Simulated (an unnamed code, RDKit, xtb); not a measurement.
# Isomers of C5H7NO, a sample narrowed down

A sample of isomers of C5H7NO is drawn. Aim: find which of them has the lowest free energy at 298.15 K, then its properties. The sample is small against all isomers, and the most stable one of this formula need not be in it.

The funnel: GFN2-xTB relaxations, single points with a density functional, relaxations at r2SCAN-D4/def2-SVP, harmonic vibrations (at GFN2-xTB), and a last energy at a higher level. All values are calculated.

## (1) Possible bonding patterns

Isomers were taken from a list of plausible structures; this is a sample, not all of them. That gives 14 candidates.

```
label                  SMILES     spin
 c074             C=C(CC#N)OC  singlet
 c111  C=N[C@@H]1C(=C)[C@H]1O  singlet
 c115          C=CC(=O)/N=C/C  singlet
 c157             C#CCNC(C)=O  singlet
 c214          C=CC(=O)C(C)=N  singlet
 c232               CCc1cnco1  singlet
 c420             C#CCN(C)C=O  singlet
 c698         N#C[C@@H]1CCCO1  singlet
 c728             N#CC/C=C/CO  singlet
 c769            OCc1cc[nH]c1  singlet
 c770         C=C[C@H](C#N)OC  singlet
 c777             Cc1cc(N)co1  singlet
 c821     CO[C@@H]1C[C@H]1C#N  singlet
 c984         N#CC[C@@H]1CCO1  singlet
```

Candidates are built by distance geometry, with a force field where one applies, in up to four conformers (letters a to d).

## (2) Cheap relaxation of all starts

All 30 starts are relaxed the same way. One of them, c111a (taken from a list of plausible isomers, embedded by distance geometry and MMFF94), in full:

File start.xyz:

```xyz
14
c111a
C      0.478290    -2.009204    -1.217424
C      0.332140    -0.275146     0.269979
C     -0.416127     0.232758     1.414035
C     -0.517900     0.299522     2.716165
C     -0.987841     0.600871     0.135001
N      0.296196    -1.705016    -0.019188
O     -0.866021     1.866157    -0.466352
H      0.638810    -1.243673    -2.012409
H      0.494151    -3.046805    -1.520284
H      1.295958     0.274116     0.073992
H      0.217339    -0.118816     3.307673
H     -1.335006     0.881944     3.134467
H     -1.848748     0.019703    -0.154008
H     -1.227368     2.524460     0.069335
```

Command:

```console
$ xtb start.xyz --gfn 2 --opt
```

The log of the run (excerpt; [...] marks lines left out):

```text
* xtb version 6.7.1
[...]
          :  # basis functions                  35          :
[...]
          :  # electrons                        38          :
[...]
          :  Hamiltonian                  GFN2-xTB          :
[...]
          :  net charge                          0          :
          :  unpaired electrons                  0          :
[...]
   *** convergence criteria satisfied after 11 iterations ***
[...]
   *** GEOMETRY OPTIMIZATION CONVERGED AFTER 57 ITERATIONS ***
[...]
   *** convergence criteria satisfied after 3 iterations ***
[...]
         ::                     SUMMARY                     ::
         :::::::::::::::::::::::::::::::::::::::::::::::::::::
         :: total energy             -21.154731361298 Eh    ::
         :: gradient norm              0.000543374431 Eh/a0 ::
         :: HOMO-LUMO gap              3.699614287324 eV    ::
         ::.................................................::
         :: SCC energy               -21.456720410533 Eh    ::
         :: -> isotropic ES            0.028436217826 Eh    ::
         :: -> anisotropic ES          0.003075994217 Eh    ::
         :: -> anisotropic XC          0.015564958508 Eh    ::
         :: -> dispersion             -0.008295004563 Eh    ::
         :: repulsion energy           0.301989049235 Eh    ::
         :: add. restraining           0.000000000000 Eh    ::
         :: total charge              -0.000000000000 e     ::
         :::::::::::::::::::::::::::::::::::::::::::::::::::::
[...]
        19        2.0000           -0.3779219             -10.2838 (HOMO)
        20                         -0.2419636              -6.5842 (LUMO)
[...]
     #   Z          covCN         q      C6AA      α(0)
     1   6          2.810     0.029    27.348     8.568
     2   6          3.834     0.034    19.974     6.358
     3   6          2.939    -0.008    28.225     8.713
     4   6          2.833    -0.089    30.227     9.009
     5   6          3.731     0.112    18.836     6.195
     6   7          1.822    -0.204    26.258     7.593
     7   8          1.657    -0.415    21.151     6.208
     8   1          0.924     0.007     2.941     2.682
     9   1          0.926     0.050     2.322     2.383
    10   1          0.924     0.011     2.881     2.654
    11   1          0.926     0.055     2.260     2.351
    12   1          0.926     0.057     2.236     2.338
    13   1          0.925     0.070     2.091     2.261
    14   1          0.805     0.294     0.741     1.352
[...]
     #   Z sym  total        # sym  WBO       # sym  WBO       # sym  WBO
 ---------------------------------------------------------------------------
     1   6      3.972 --     6      1.917     9      0.968     8      0.952
     2   6      3.931 --     6      1.078    10      0.941     3      0.913
                             5      0.870
     3   6      3.952 --     4      1.964     5      0.986     2      0.913
     4   6      3.988 --     3      1.964    11      0.965    12      0.963
     5   6      3.912 --     7      1.011     3      0.986    13      0.948
                             2      0.870
     6   7      3.094 --     1      1.917     2      1.078
     7   8      2.023 --     5      1.011    14      0.897
     8   1      1.000 --     1      0.952
     9   1      0.996 --     1      0.968
    10   1      1.000 --     2      0.941
    11   1      0.997 --     4      0.965
[...]
molecular dipole:
                 x           y           z       tot (Debye)
 q only:        0.361       0.126       0.423
   full:        0.899       0.234       0.354       2.527
molecular quadrupole (traceless):
[...]
          | TOTAL ENERGY              -21.154731361298 Eh   |
          | GRADIENT NORM               0.000543374431 Eh/α |
          | HOMO-LUMO GAP               3.699614287324 eV   |
           -------------------------------------------------
[...]
```

## (3) Distinct minima at GFN2-xTB

30 of the 30 relaxations converged; 2 ended on a minimum already found. 28 distinct structures remain, the lowest 22 here:

```csv
label,start,SMILES after,spin,energy (kcal/mol)
c232a,drawn,CCc1cnco1,singlet,0.0
c777a,drawn,Cc1cc(N)co1,singlet,9.2
c769a,drawn,OCc1cc[nH]c1,singlet,11.7
c698b,drawn,N#C[C@@H]1CCCO1,singlet,26.3
c698a,drawn,N#C[C@@H]1CCCO1,singlet,26.4
c115b,drawn,C=CC(=O)/N=C/C,singlet,36.8
c115a,drawn,C=CC(=O)/N=C/C,singlet,40.1
c984a,drawn,N#CC[C@@H]1CCO1,singlet,40.4
c984c,drawn,N#CC[C@@H]1CCO1,singlet,40.7
c157a,drawn,C#CCNC(C)=O,singlet,40.8
c984b,drawn,N#CC[C@@H]1CCO1,singlet,41.5
c420b,drawn,C#CCN(C)C=O,singlet,43.0
c420a,drawn,C#CCN(C)C=O,singlet,43.4
c074a,drawn,C=C(CC#N)OC,singlet,44.1
c074b,drawn,C=C(CC#N)OC,singlet,44.3
c821a,drawn,CO[C@@H]1C[C@H]1C#N,singlet,45.0
c074d,drawn,C=C(CC#N)OC,singlet,47.2
c728a,drawn,N#CC/C=C/CO,singlet,49.4
c214a,drawn,C=CC(=O)C(C)=N,singlet,49.8
c728b,drawn,N#CC/C=C/CO,singlet,50.3
c214c,drawn,C=CC(=O)C(C)=N,singlet,51.1
c728d,drawn,N#CC/C=C/CO,singlet,51.1
```

## (4) Second filter: single points

A choice of the minima (the low ones first, few conformers of a pattern, up to a cap) and the lowest that fell apart get a single point at r2SCAN-D4/def2-SVP on the tight-binding geometry, and one at HF/STO-3G for comparison. The lowest singlets are also tried as triplets at the same geometry (label ending in t). The first, c232a:

File input.yaml:

```yaml
crystal:
  periodic: [false, false, false]
  atoms:
    - {symbol: C, position_ang: [-0.478326, 2.477314, -1.015834]}
    - {symbol: C, position_ang: [-0.029585, 1.987136, 0.363177]}
    - {symbol: C, position_ang: [1.337262, 1.403948, 0.306724]}
    - {symbol: C, position_ang: [2.579300, 1.909605, 0.547485]}
    - {symbol: C, position_ang: [2.823245, -0.086873, -0.070402]}
    - {symbol: "N", position_ang: [3.509645, 0.939579, 0.301480]}
    - {symbol: O, position_ang: [1.501293, 0.116273, -0.093548]}
    - {symbol: H, position_ang: [-0.481656, 1.654631, -1.727002]}
    - {symbol: H, position_ang: [-1.482161, 2.890305, -0.958010]}
    - {symbol: H, position_ang: [0.195750, 3.248459, -1.380912]}
    - {symbol: H, position_ang: [-0.025424, 2.818961, 1.068865]}
    - {symbol: H, position_ang: [-0.724738, 1.225292, 0.721515]}
    - {symbol: H, position_ang: [2.865960, 2.885286, 0.879607]}
    - {symbol: H, position_ang: [3.210365, -1.046223, -0.347902]}
basis:
  gaussian: {orbitals: def2-SVP}
hamiltonian: {xc: r2scan, dispersion: d4}
scf: {lower_state_search: off}
```

Command:

```console
$ dft run input.yaml --threads 4 --pin off --max-ram 7830MiB --events-out events.jsonl --progress --plain --runs-dir runs
```

The log of the run (excerpt; [...] marks lines left out):

```text
Warning: RAYON_NUM_THREADS=4 ignored (pool sized by the plan → 4); use --threads N
Functional definition: r2SCAN
  name "r2SCAN"
[...]
1511 factors; their error is unknown
[...]
mean field -8824.11472486 eV, -324.2802349388 hartree, gradient 4.3e-6 eV, S^2 0.000000; 0 other end points of the search recorded, 0 dependent functions left out
reference -8824.11473494 eV, -324.2802353091 hartree; 26, 26 occupied and 107, 107 virtual orbitals, 1511 factors
Total energy: -8824.19635226 eV, -324.2832346905 hartree
Checks for a lower state left out: stability, starts, cluster_reference, orbital_swaps, neighbouring_geometries, increment
```

It took 1.6 s on 4 threads of Arm Neoverse V1, shared host; peak memory 0.17 GiB.

Relative energies in kcal/mol, each column from its lowest structure that stays in one piece:

```
 label           SMILES     spin  GFN2-xTB  HF/STO-3G  r2SCAN-D4/def2-SVP
 c232a        CCc1cnco1  singlet       0.0        9.3                 0.0
 c769a     OCc1cc[nH]c1  singlet      11.7       36.4                 3.7
 c777a      Cc1cc(N)co1  singlet       9.2       24.8                 4.2
 c698a  N#C[C@@H]1CCCO1  singlet      26.4        0.4                16.9
 c698b  N#C[C@@H]1CCCO1  singlet      26.3        0.0                17.4
c777at      Cc1cc(N)co1  triplet         –          –                89.5
c232at        CCc1cnco1  triplet         –          –                95.3
c769at     OCc1cc[nH]c1  triplet         –          –               102.4
```

## (5) Refinement at r2SCAN-D4/def2-SVP

4 candidates are relaxed at r2SCAN-D4/def2-SVP (chosen among the lowest in one piece). The first, c232a:

input.yaml: that of step 4 with these lines changed.

```diff
@@ -18,4 +18,10 @@
 basis:
-  gaussian: {orbitals: def2-SVP}
-hamiltonian: {xc: r2scan, dispersion: d4}
-scf: {lower_state_search: off}
+  gaussian:
+    orbitals: def2-SVP
+hamiltonian:
+  xc: r2scan
+  dispersion: d4
+scf:
+  lower_state_search: off
+relax:
+  f_tol: 0.006
```

Command:

```console
$ dft run input.yaml --threads 4 --pin off --max-ram 7830MiB --events-out events.jsonl --progress --plain --runs-dir runs
```

The log of the run (excerpt; [...] marks lines left out):

```text
Warning: RAYON_NUM_THREADS=4 ignored (pool sized by the plan → 4); use --threads N
[...]
[... 2 set-up lines as earlier in the session ...]
[...]
1511 factors; their error is unknown
[...]
mean field -8824.11472311 eV, -324.2802348746 hartree, gradient 3.8e-6 eV, S^2 0.000000; 0 other end points of the search recorded, 0 dependent functions left out
[...]
reference -8824.11473319 eV, -324.2802352449 hartree; 26, 26 occupied and 107, 107 virtual orbitals, 1511 factors
relax step   1: F+E_penalty+E_count = -8824.19634044 eV  Δ(F+E_penalty+E_count) = +0.000e0 eV  max|allowed force component| = 7.918e-1 eV/Å  Δτ_max = 0.0000 Å  (20 SCF iters, accepted)
[...]
relax step   4: F+E_penalty+E_count = -8824.27111863 eV  Δ(F+E_penalty+E_count) = -3.006e-3 eV  max|allowed force component| = 1.424e-1 eV/Å  Δτ_max = 0.0478 Å  (21 SCF iters, accepted)
[...]
Atom 5 at     3.533749     0.859160     0.442938 Å, force    -0.002596     0.002310     0.000033 eV/Å
Atom 6 at     1.518887     0.272026    -0.302631 Å, force     0.000613    -0.000012     0.000637 eV/Å
Atom 7 at    -0.604414     1.434640    -1.639070 Å, force    -0.000236     0.000126     0.000815 eV/Å
Atom 8 at    -1.551120     2.799275    -0.994460 Å, force    -0.001206     0.000430    -0.000668 eV/Å
Atom 9 at     0.100225     3.068457    -1.613280 Å, force    -0.000164     0.000248    -0.000275 eV/Å
Atom 10 at     0.091053     3.029867     0.920365 Å, force    -0.001131     0.000585    -0.000903 eV/Å
Atom 11 at    -0.663945     1.431955     0.894840 Å, force    -0.000454    -0.000024     0.000159 eV/Å
Atom 12 at     2.903236     2.742804     1.315496 Å, force     0.001753     0.000152     0.000764 eV/Å
Atom 13 at     3.161329    -0.974896    -0.618851 Å, force     0.001099    -0.001561    -0.000997 eV/Å
Dipole moment:    -0.440669     0.096490    -0.065613 e Å
Checks for a lower state left out: stability, starts, cluster_reference, orbital_swaps, neighbouring_geometries, increment
```

Wall time 22 s (4 threads of Arm Neoverse V1, shared host); peak memory 0.18 GiB.

Energy change by step (eV): 0.0000, -0.0602, -0.0718, -0.0748, -0.0789, -0.0838, -0.0862, 0.1688, -0.0886, -0.0887, -0.0891, -0.0891.

After the run. Bond lengths: C1–C2 1.531 Å, C2–C3 1.484 Å, C3–C4 1.368 Å, C4–N6 1.384 Å, C5–N6 1.293 Å, C3–O7 1.371 Å, C5–O7 1.356 Å, C1–H8 1.101 Å, C1–H9 1.100 Å, C1–H10 1.101 Å, C2–H11 1.102 Å, C2–H12 1.106 Å, C4–H13 1.090 Å, C5–H14 1.089 Å. Some angles: C1–C2–C3 113.4°, C2–C3–C4 135.6°, C2–C3–O7 117.7°, C4–C3–O7 106.7°, C3–C4–N6 109.7°, C4–N6–C5 104.3°, N6–C5–O7 114.4°, C3–O7–C5 105.0°, C1–C2–H11 110.7°, C1–C2–H12 109.6°.

## (6) The relaxed candidates

```
label     spin  r2SCAN-D4/def2-SVP (kcal/mol)  r2SCAN-D4/def2-SVP, relaxed (kcal/mol)  time
c232a  singlet                            0.0                                     0.0  22 s
c769a  singlet                            3.7                                     3.6  32 s
c777a  singlet                            4.2                                     5.1  13 s
c698a  singlet                           16.9                                    17.6  20 s
```

c232a: Bond lengths: C1–C2 1.531 Å, C2–C3 1.484 Å, C3–C4 1.368 Å, C4–N6 1.384 Å, C5–N6 1.293 Å, C3–O7 1.371 Å, C5–O7 1.356 Å, C1–H8 1.101 Å, C1–H9 1.100 Å, C1–H10 1.101 Å, C2–H11 1.102 Å, C2–H12 1.106 Å, C4–H13 1.090 Å, C5–H14 1.089 Å. Some angles: C1–C2–C3 113.4°, C2–C3–C4 135.6°, C2–C3–O7 117.7°, C4–C3–O7 106.7°, C3–C4–N6 109.7°, C4–N6–C5 104.3°, N6–C5–O7 114.4°, C3–O7–C5 105.0°, C1–C2–H11 110.7°, C1–C2–H12 109.6°.

c769a: Bond lengths: C1–C2 1.500 Å, C2–C3 1.428 Å, C3–C4 1.384 Å, C2–C5 1.388 Å, C4–N6 1.371 Å, C5–N6 1.372 Å, C1–O7 1.414 Å, O7–H8 0.968 Å, C1–H9 1.105 Å, C1–H10 1.111 Å, C3–H11 1.090 Å, C4–H12 1.089 Å, N6–H13 1.012 Å, C5–H14 1.088 Å. Some angles: C1–C2–C3 128.1°, C1–C2–C5 124.9°, C3–C2–C5 106.9°, C2–C1–O7 112.6°, C2–C3–C4 107.5°, C3–C4–N6 107.7°, C2–C5–N6 107.8°, C4–N6–C5 110.1°, C2–C1–H9 110.8°, C2–C1–H10 109.4°.

c777a: Bond lengths: C1–C2 1.483 Å, C2–C3 1.372 Å, C3–C4 1.438 Å, C4–C5 1.375 Å, C4–N6 1.393 Å, C2–O7 1.353 Å, C5–O7 1.372 Å, C1–H8 1.098 Å, C1–H9 1.103 Å, C1–H10 1.103 Å, C3–H11 1.089 Å, N6–H12 1.016 Å, N6–H13 1.015 Å, C5–H14 1.087 Å. Some angles: C1–C2–C3 133.1°, C1–C2–O7 116.9°, C3–C2–O7 110.0°, C2–C3–C4 106.7°, C3–C4–C5 105.7°, C3–C4–N6 125.5°, C5–C4–N6 128.7°, C4–C5–O7 109.9°, C2–O7–C5 107.8°, C2–C1–H8 110.1°.

c698a: Bond lengths: C1–C2 1.481 Å, C2–C3 1.536 Å, C3–C4 1.529 Å, C4–C5 1.531 Å, C1–N6 1.163 Å, C2–O7 1.413 Å, C5–O7 1.437 Å, C2–H8 1.104 Å, C3–H9 1.102 Å, C3–H10 1.100 Å, C4–H11 1.102 Å, C4–H12 1.100 Å, C5–H13 1.105 Å, C5–H14 1.103 Å. Some angles: C1–C2–C3 111.3°, C1–C2–O7 110.7°, C3–C2–O7 105.3°, C2–C1–N6 178.6°, C2–C3–C4 100.6°, C3–C4–C5 102.2°, C4–C5–O7 106.6°, C2–O7–C5 109.8°, C1–C2–H8 107.9°, C3–C2–H8 113.1°.

## (7) Harmonic analysis of the finalists

The lowest few in one piece go on as finalists (c698a drops out). In this search the thermal terms come from GFN2-xTB at its own nearest minimum. The first, c232a:

File start.xyz:

```xyz
14
c232a
C     -0.541105     2.366920    -1.057646
C      0.023949     2.095925     0.339597
C      1.376916     1.486154     0.318951
C      2.617056     1.842528     0.772329
C      2.835114    -0.031122    -0.183334
N      3.533749     0.859160     0.442938
O      1.518887     0.272026    -0.302631
H     -0.604414     1.434640    -1.639070
H     -1.551120     2.799275    -0.994460
H      0.100225     3.068457    -1.613280
H      0.091053     3.029867     0.920365
H     -0.663945     1.431955     0.894840
H      2.903236     2.742804     1.315496
H      3.161329    -0.974896    -0.618851
```

Command:

```console
$ xtb start.xyz --gfn 2 --ohess tight
```

The log of the run (excerpt; [...] marks lines left out):

```text
* xtb version 6.7.1
[...]
          :  # basis functions                  35          :
[...]
          :  # electrons                        38          :
[...]
          :  Hamiltonian                  GFN2-xTB          :
[...]
          :  net charge                          0          :
          :  unpaired electrons                  0          :
[...]
   *** convergence criteria satisfied after 11 iterations ***
[...]
   *** GEOMETRY OPTIMIZATION CONVERGED AFTER 22 ITERATIONS ***
[...]
   *** convergence criteria satisfied after 3 iterations ***
[...]
         ::                     SUMMARY                     ::
         :::::::::::::::::::::::::::::::::::::::::::::::::::::
         :: total energy             -21.262245849959 Eh    ::
         :: gradient norm              0.000101416033 Eh/a0 ::
         :: HOMO-LUMO gap              4.579674664782 eV    ::
         ::.................................................::
         :: SCC energy               -21.539832694894 Eh    ::
         :: -> isotropic ES            0.018702116768 Eh    ::
         :: -> anisotropic ES          0.004095770921 Eh    ::
         :: -> anisotropic XC          0.011551685072 Eh    ::
         :: -> dispersion             -0.008654856082 Eh    ::
         :: repulsion energy           0.277586844935 Eh    ::
         :: add. restraining           0.000000000000 Eh    ::
         :: total charge              -0.000000000000 e     ::
         :::::::::::::::::::::::::::::::::::::::::::::::::::::
[...]
        19        2.0000           -0.3961194             -10.7790 (HOMO)
        20                         -0.2278195              -6.1993 (LUMO)
[...]
molecular dipole:
                 x           y           z       tot (Debye)
 q only:       -0.633       0.237      -0.047
   full:       -0.954       0.130      -0.109       2.461
molecular quadrupole (traceless):
[...]
          | TOTAL ENERGY              -21.262245849961 Eh   |
          | TOTAL ENTHALPY            -21.142024615790 Eh   |
          | TOTAL FREE ENERGY         -21.180300769341 Eh   |
          | GRADIENT NORM               0.000101417715 Eh/α |
[...]
```

## (8) Thermal terms of the finalists

As xtb prints them, at 298.15 K, with its own treatment of low modes:

```
label        SMILES     spin  lowest mode (cm⁻¹)  zero-point (kcal/mol)  G − E (kcal/mol)
c232a     CCc1cnco1  singlet                  38                   70.7              51.4
c769a  OCc1cc[nH]c1  singlet                  35                   70.2              51.0
c777a   Cc1cc(N)co1  singlet                  53                   69.9              50.6
```

## (9) The final energy

Each finalist gets a single point at CCSD(T)/def2-SVP + MP2/def2-TZVPP - MP2/def2-SVP.

c232a, CCSD(T)/def2-SVP:

File input.yaml:

```yaml
basis:
  gaussian: {orbitals: def2-SVP}
crystal:
  periodic: [false, false, false]
  atoms:
    - {symbol: C, position_ang: [-0.541105, 2.366920, -1.057646]}
    - {symbol: C, position_ang: [0.023949, 2.095925, 0.339597]}
    - {symbol: C, position_ang: [1.376916, 1.486154, 0.318951]}
    - {symbol: C, position_ang: [2.617056, 1.842528, 0.772329]}
    - {symbol: C, position_ang: [2.835114, -0.031122, -0.183334]}
    - {symbol: N, position_ang: [3.533749, 0.859160, 0.442938]}
    - {symbol: O, position_ang: [1.518887, 0.272026, -0.302631]}
    - {symbol: H, position_ang: [-0.604414, 1.434640, -1.639070]}
    - {symbol: H, position_ang: [-1.551120, 2.799275, -0.994460]}
    - {symbol: H, position_ang: [0.100225, 3.068457, -1.613280]}
    - {symbol: H, position_ang: [0.091053, 3.029867, 0.920365]}
    - {symbol: H, position_ang: [-0.663945, 1.431955, 0.894840]}
    - {symbol: H, position_ang: [2.903236, 2.742804, 1.315496]}
    - {symbol: H, position_ang: [3.161329, -0.974896, -0.618851]}
correlation: {method: ccsd_t, frozen_orbitals: {O: 1, H: 0, C: 1, "N": 1}}
```

Command:

```console
$ dft run input.yaml --threads 4 --pin off --max-ram 7830MiB --events-out events.jsonl --progress --plain --runs-dir runs
```

The log of the run (excerpt; [...] marks lines left out):

```text
Warning: RAYON_NUM_THREADS=4 ignored (pool sized by the plan → 4); use --threads N
Functional definition: HF
  name "HF"
[...]
1371 factors; integrals over basis functions are off by at most 1.1e-3 eV
[...]
mean field -8774.75083568 eV, -322.4661454715 hartree, gradient 1.7e-6 eV, S^2 0.000000; 0 other end points of the search recorded, 0 dependent functions left out; unrestricted orbitals would lower it
7 core orbitals not correlated: weight in the atoms' cores, before any rotation towards them, 1.000 or more for the frozen orbitals, at most 0.000 for the correlated occupied ones
reference -8774.75083568 eV, -322.4661454715 hartree; 19, 19 occupied and 107, 107 virtual orbitals, 1371 factors
second order -27.71389424 eV of doubles, -0.00000000 eV of singles
cycle   1  -28.00491760 eV  change   -2.9e-1 eV  update   1.3e-1
[...]
cycle   9  -28.95952522 eV  change   -1.4e-5 eV  update   3.4e-5
perturbative correction -1.09403824 eV, -0.0402051637 hartree
Total energy: -8804.80439914 eV, -323.5705935576 hartree
```

Wall time 19 s (4 threads of Arm Neoverse V1, shared host); peak memory 1 GiB.

(Continued in part 2 of 2.)
